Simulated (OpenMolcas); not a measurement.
# Cl: a chain of runs

Aim: a series of 9 runs (ROHF/6-31G*, CASSCF(7,4)/6-31G*, CASPT2(7,4)/6-31G*, CASPT2[IPEA 0](7,4)/6-31G*, SC-NEVPT2(7,4)/6-31G*, PC-NEVPT2(7,4)/6-31G*, MC-PDFT[tPBE](7,4)/6-31G*, MC-PDFT[ftPBE](7,4)/6-31G*, and more) of Cl. 

The calculation is run with OpenMolcas 26.06.

## Step 1: A single-point energy at ROHF/6-31G(d) (spherical functions) (run 1)

struct.xyz

```xyz
1

Cl     0.000000     0.000000     0.000000
```

step1.inp

```
&gateway
 baslib
 $CurrDir
 coord
 struct.xyz
 basis
 6-31Gs
 group
 NoSym

&seward

&scf
 uhf
 spin
 2
 prorbitals
 1 2

&rasscf
 fileorb
 $Project.UnaOrb
 spin
 2
 nactel
 1 0 0
 inactive
 8
 ras2
 1
 outorbitals
 Canonical
 orblisting
 Nothing
```

The basis set 6-31G* is read from a file made from the Basis Set Exchange's data (not shown).

On the command line:

```bash
$ export MOLCAS_MEM=1860
$ pymolcas step1.inp > step1.log
```

Standard output:

```text
--- Start Module: gateway ---
[...]
--- Stop Module: gateway /rc=_RC_ALL_IS_WELL_ ---
[...]
      Basis functions           18
[...]
--- Start Module: scf ---
[...]
       Convergence after   8 Iterations
[...]
::    Total SCF energy                               -459.4465087523
[...]
      Total spin, S                                     0.5024915710
[...]
--- Stop Module: scf /rc=_RC_ALL_IS_WELL_ ---
--- Start Module: rasscf ---
[...]
      Number of active orbitals                  1
[...]
      Spin quantum number                      0.5
[...]
      Active orbitals                            1
[...]
      Number of CSFs                             1
[...]
      Number of root(s) required                 1
[...]
      Convergence after  7 iterations
[...]
      printout of CI-coefficients larger than  0.05 for root  1
      energy=    -459.442781
      conf/sym  1     Coeff  Weight
             1  u   1.00000 1.00000
      Natural orbitals and occupation numbers for root  1
      sym 1:   1.000000
      ************************************************************************************************************************
      *                                                    Final results                                                     *
[...]
::    RASSCF root number  1 Total energy:   -459.44278076
[...]
      Total electronic charge=   17.000000
      Total            charge=   -0.000000
[...]
      Dipole Moment (debye):
      Origin of the operator (angstrom)=    0.0000    0.0000    0.0000
                   X=  6.2640E-15               Y=  3.7431E-15               Z=  2.9345E-15           Total=  7.8651E-15
      Quadrupole Moment (debye*angstrom):
[...]
--- Stop Module: rasscf /rc=_RC_ALL_IS_WELL_ ---
[...]
```

It took 1.4 s on 1 thread of Intel Xeon 6975P-C (Granite Rapids), shared host; peak memory 0.37 GiB.

## Step 2: The Cl atom: a single-point energy at CASSCF(7,4)/6-31G(d) (spherical functions) (run 2)

struct.xyz is that of step 1.

step2.inp

```
* Cl CASSCF

&GATEWAY
  BasLib
  $CurrDir
  Coord
  struct.xyz
  Basis
  6-31Gs
  Group
  NoSym

&SEWARD

&RASSCF
  FileOrb
  $CurrDir/step1.RasOrb
  Spin
  2
  Nactel
  7 0 0
  Inactive
  5
  Ras2
  4
  OrbListing
  Nothing
  OrbAppear
  Compact
```

The basis set 6-31G* is read from a file made from the Basis Set Exchange's data (not shown).

Run the same way, it converges to -459.44278 Eh (log not shown).

Runs 3 to 8 aren't shown in full; the table further down has their settings and results.

## Step 3: The Cl atom: a single-point energy at MRCI(7,4)/6-31G(d) (spherical functions) (run 9)

struct.xyz is that of step 2.

step9.input

```
&gateway
baslib=$CurrDir
coord=struct.xyz
basis=6-31Gs
group=NoSym
&seward
&rasscf
fileorb=$CurrDir/step2.RasOrb
spin=2
nactel=7 0 0
inactive=5
ras2=4
orblisting=Nothing
orbappear=Compact
&motra
lumorb
frozen=5
&guga
electrons=7
spin=2
inactive=0
active=4
ciall=1
&mrci
sdci
```

The basis set 6-31G* is read from a file made from the Basis Set Exchange's data (not shown).

Run the same way, it converges to -459.56276 Eh (log not shown).

## Step 4: The series

```tsv
run	level	active rule	inactive	energy (Eh)	dipole moment (D) of the reference	wall time
1	ROHF/6-31G* (spherical functions)	–	–	-459.442781	0.00	1.4 s
2	CASSCF(7,4)/6-31G* (spherical functions)	full valence	5	-459.442781	0.00	1 s
3	CASPT2(7,4)/6-31G* (spherical functions)	full valence	5	-459.550467	0.00	1.1 s
4	CASPT2[IPEA 0](7,4)/6-31G* (spherical functions)	full valence	5	-459.553541	0.00	1.1 s
5	SC-NEVPT2(7,4)/6-31G* (spherical functions)	full valence	5	-459.537353	0.00	1.2 s
6	PC-NEVPT2(7,4)/6-31G* (spherical functions)	full valence	5	-459.537854	0.00	1.1 s
7	MC-PDFT[tPBE](7,4)/6-31G* (spherical functions)	full valence	5	-459.915802	0.00	1.2 s
8	MC-PDFT[ftPBE](7,4)/6-31G* (spherical functions)	full valence	5	-460.005365	0.00	1.2 s
9	MRCI(7,4)/6-31G* (spherical functions)	full valence	5	-459.562765	0.00	1.2 s
```

## Step 5: What came out

| quantity | value |
| --- | --- |
| Cl atom, run 9: total energy | -459.56276 Eh |
| Cl atom, run 9: dipole moment (CASSCF density) | 0.00 D |

Below the ROHF energy at the same shape and in the same basis (6-31G*): CASSCF(7,4) +0.0 mEh; CASPT2(7,4) -107.7 mEh; CASPT2[IPEA 0](7,4) -110.8 mEh; SC-NEVPT2(7,4) -94.6 mEh; PC-NEVPT2(7,4) -95.1 mEh; MRCI(7,4) -120.0 mEh. Active-space methods hold only the correlation inside their space unless a perturbation or CI step follows. All runs together took 11 s, the longest 1.4 s.
